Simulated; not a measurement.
# 5 H2O + 5 NH3 in a periodic box: molecular dynamics, part 3 of 3

Purpose: to see how the packed molecules move, order and perhaps react. The start is relaxed first. Runs: 260 steps of 0.5 fs under a Langevin thermostat at 300 K; 390 steps of 0.5 fs under a Langevin thermostat at 300 K. The molecules were packed at random to 0.843 g/cm³.

DFT PBE, plane waves, PAW, scalar-relativistic, no spin polarisation. The steps go on from the part before.

## Step 11: Positions and forces

Extended XYZ, with forces in eV/Å:

```xyz
35
Lattice="7.014 0.000 0.000 0.000 7.014 0.000 0.000 0.000 7.014" Properties=species:S:1:pos:R:3:forces:R:3 pbc="T T T" time_fs=65.0 T=267 dE=0.1276
O     1.491    2.299    6.155    1.579    0.834    0.914
H     0.700    1.817    6.272   -1.646   -1.051    0.263
H     1.620    2.369    5.196   -0.093    0.320   -0.878
O     1.650    2.856    3.560   -0.618    0.535    0.921
H     2.473    3.423    3.479    0.145    0.119   -0.539
H     1.679    2.019    3.091    0.906   -0.723   -0.811
O     5.949    0.579    1.083    1.028   -1.418    0.926
H     6.221    0.474    2.049   -0.417    0.232   -1.442
H     6.404   -0.223    0.665   -0.624    1.350    0.434
O     1.068    5.750   -0.287   -0.725    0.067   -0.070
H     1.901    5.416   -0.638    0.054   -0.209   -0.095
H     0.663    5.042    0.335    0.500    0.089    0.203
O     5.789    5.807    4.676   -0.809   -0.108   -0.848
H     6.445    5.495    5.306    0.753    0.521    0.316
H     5.794    6.793    4.528    0.250   -0.279    0.638
N     5.126    1.498    4.194   -0.908    0.213    1.000
H     4.531    1.883    4.967    1.062   -0.133   -0.233
H     5.576    2.297    3.747   -0.036    0.159    0.002
H     4.352    1.229    3.599   -0.137   -0.250   -0.879
N     3.424    4.938    3.090   -1.002    0.058   -0.710
H     3.707    4.853    2.100   -0.421   -0.209    0.102
H     2.803    5.767    3.176    0.474   -0.520   -0.077
H     4.291    5.162    3.535    0.841    0.337    1.031
N     7.023    4.284    1.656    0.888    0.712    1.812
H     6.369    3.644    1.300   -1.116   -1.337   -0.857
H     7.667    3.723    2.305   -0.752    0.869   -0.685
H     6.410    4.849    2.284    0.751   -0.228   -0.208
N     4.208    3.534    0.454   -1.402   -1.470    1.012
H     4.332    4.056   -0.387    0.792    0.218   -1.085
H     4.678    2.604    0.464    0.145    0.839   -0.480
H     3.212    3.234    0.371    0.469    0.330    0.187
N     2.478    0.662    1.533    0.511   -0.975    1.228
H     1.944   -0.186    1.245    0.681    0.546   -0.036
H     2.264    1.348    0.840   -0.182    0.643   -0.915
H     3.503    0.482    1.481   -0.941   -0.082   -0.140
35
Lattice="7.014 0.000 0.000 0.000 7.014 0.000 0.000 0.000 7.014" Properties=species:S:1:pos:R:3:forces:R:3 pbc="T T T" time_fs=130.0 T=306 dE=-0.2204
O     1.364    2.227    6.303   -0.328   -0.007   -0.749
H     0.594    1.644    6.502    0.492    0.518   -0.372
H     1.425    2.396    5.300   -0.055   -0.556    0.897
O     1.931    2.709    3.605   -0.121    1.434    1.425
H     2.456    3.590    3.735   -0.420   -0.826   -0.684
H     2.396    2.204    2.920    0.235   -0.686   -0.740
O     6.189    0.610    1.171    0.756   -1.298   -0.011
H     6.186    0.423    2.140    0.028    0.216   -0.619
H     6.774   -0.138    0.777   -0.896    1.210    0.458
O     0.949    5.810   -0.203   -0.534   -0.174    0.639
H     1.860    6.111   -0.099    0.215    0.095   -0.041
H     0.727    5.180    0.583   -0.065   -0.338   -0.296
O     6.139    5.755    4.727    0.518   -1.547    0.623
H     6.789    5.686    5.476   -0.147   -0.182   -0.438
H     6.117    6.691    4.580   -0.505    1.675   -0.366
N     5.245    1.494    4.308   -0.400   -0.429   -0.735
H     4.828    1.670    5.200   -0.410   -0.126    1.075
H     5.872    2.268    4.205    0.763    0.715   -0.315
H     4.462    1.708    3.679    0.147   -0.134   -0.127
N     3.345    5.026    3.260   -0.207    0.888    0.944
H     3.659    4.903    2.306    0.822   -0.414   -0.337
H     2.746    5.845    3.166   -0.436    0.003    0.313
H     4.101    5.384    3.877    0.072   -0.485   -0.627
N     6.992    4.184    1.812    0.301   -0.756    0.726
H     6.054    3.767    1.645    0.546    0.337   -0.294
H     7.592    3.419    2.231   -0.475    0.799   -0.474
H     6.814    4.782    2.625    0.060    0.146    0.213
N     4.490    3.694    0.310   -0.535   -0.781    0.646
H     4.772    4.247   -0.464    0.176    1.256   -1.050
H     5.043    2.858    0.139    0.027   -0.540    0.355
H     3.514    3.425    0.148    0.034    0.011   -0.103
N     2.688    0.988    1.502    2.134    0.070    0.695
H     2.157    0.159    1.728   -0.400   -0.011   -0.317
H     2.408    1.478    0.646   -0.311   -0.377   -0.141
H     3.699    0.712    1.455   -1.077    0.295   -0.175
35
Lattice="7.014 0.000 0.000 0.000 7.014 0.000 0.000 0.000 7.014" Properties=species:S:1:pos:R:3:forces:R:3 pbc="T T T" time_fs=195.0 T=309 dE=0.4150
O     1.262    2.207    6.085    0.342    0.791   -0.136
H     0.498    1.690    5.828   -0.536   -0.381    0.097
H     1.483    2.670    5.207    0.276   -0.813    0.634
O     2.181    2.773    3.803   -0.243    1.425   -0.332
H     2.438    3.712    3.426   -0.286   -0.488    0.626
H     2.458    2.174    3.099    0.277   -0.872   -0.666
O     6.257    0.683    0.879    1.002    0.260    2.153
H     6.706    0.712    1.813   -1.181   -0.078   -2.317
H     6.958    0.252    0.323   -0.203   -0.144    0.483
O     0.895    5.781   -0.057    1.310    0.303   -0.950
H     1.868    5.658   -0.246   -1.345    0.019    0.295
H     0.643    5.152    0.700    0.138   -0.296    0.436
O     5.972    5.619    4.726    1.522    0.022    1.631
H     6.663    5.671    5.496   -1.027   -0.487   -1.284
H     5.824    6.572    4.589   -0.413    0.526   -0.314
N     5.227    1.605    4.295   -2.391   -1.959   -0.988
H     4.843    1.810    5.202   -0.347    0.042    0.664
H     5.844    2.342    4.127    1.296    1.685   -0.724
H     4.384    1.682    3.629    1.654    0.028    1.092
N     3.122    5.111    3.255    0.041    0.452    0.514
H     3.456    5.255    2.305   -0.134    0.275   -0.228
H     2.726    5.979    3.688    0.707   -0.912   -0.582
H     3.950    4.795    3.774   -0.104    0.572    0.179
N     7.106    4.287    1.996   -0.676   -0.684   -0.969
H     6.152    4.118    1.643    0.409   -0.586   -0.493
H     7.576    3.383    2.239   -0.629    1.064    0.131
H     6.794    4.818    2.791    0.759    0.320    1.443
N     4.462    3.732    0.147   -0.240   -1.189   -0.406
H     4.837    4.207   -0.703   -0.190   -0.386    0.554
H     5.197    3.051    0.474   -0.759    0.583   -0.624
H     3.654    3.114   -0.165    1.052    0.998    0.351
N     3.006    1.034    1.754   -1.649    0.826   -1.089
H     2.297    0.320    1.867   -0.254   -0.552    0.405
H     2.710    1.350    0.799    0.413    0.248    0.630
H     3.856    0.544    1.619    1.413   -0.612   -0.217
```

On run 2: Against a set 300 K the second half averages 299 K with a spread of 42 K (in equilibrium 35 atoms would scatter by about 41 K, over a far longer run). Over the second half H atoms stand 0.6 Å (root mean square) from where they began, and the farthest move is 1.5 Å.

## Step 12: What came out

This closing draws on all 3 parts.

| quantity | value |
| --- | --- |
| relaxation of the start | 13 moves, 3.755 eV lower |
| run 1: length | 260 steps of 0.5 fs |
| run 1: temperature, first and last step | 291 and 233 K |
| run 1: temperature, second half | mean 274 K, from 173 to 343 K |
| run 1: potential energy, second half | +30 meV/atom from this run's first step |
| run 1: mean square displacement, second half | H 0.280, O 0.112, N 0.105 Å² |
| run 2: length | 390 steps of 0.5 fs |
| run 2: temperature, first and last step | 291 and 309 K |
| run 2: temperature, second half | mean 299 K, from 192 to 392 K |
| run 2: potential energy, second half | +3 meV/atom from this run's first step |
| run 2: mean square displacement, second half | H 0.327, O 0.126, N 0.119 Å² |

What this shows: Mean temperatures of the second halves: 274 K, 299 K. In the last run: over the second half H atoms stand 0.6 Å (root mean square) from where they began, and the farthest move is 1.5 Å. 195 fs on 35 atoms is far too short and small for converged averages. The nuclei move classically, without zero-point motion, which matters most for hydrogen. Accuracy level and mesh were kept low to afford the steps.

Wall time of the runs with 35 atoms in the input: PBE relaxation, 38 s; PBE dynamics run (2 runs), 7.5 to 11 min each. They ran on one thread of Arm Neoverse V2. Launch command: `dft run input.yaml --threads 1 --pin off --max-ram 3072MiB --backend cpu --events-out ev --progress --plain --runs-dir out`. Each time covers all that its run computed. The hosts were shared, so the times are rough. The program was a development build.
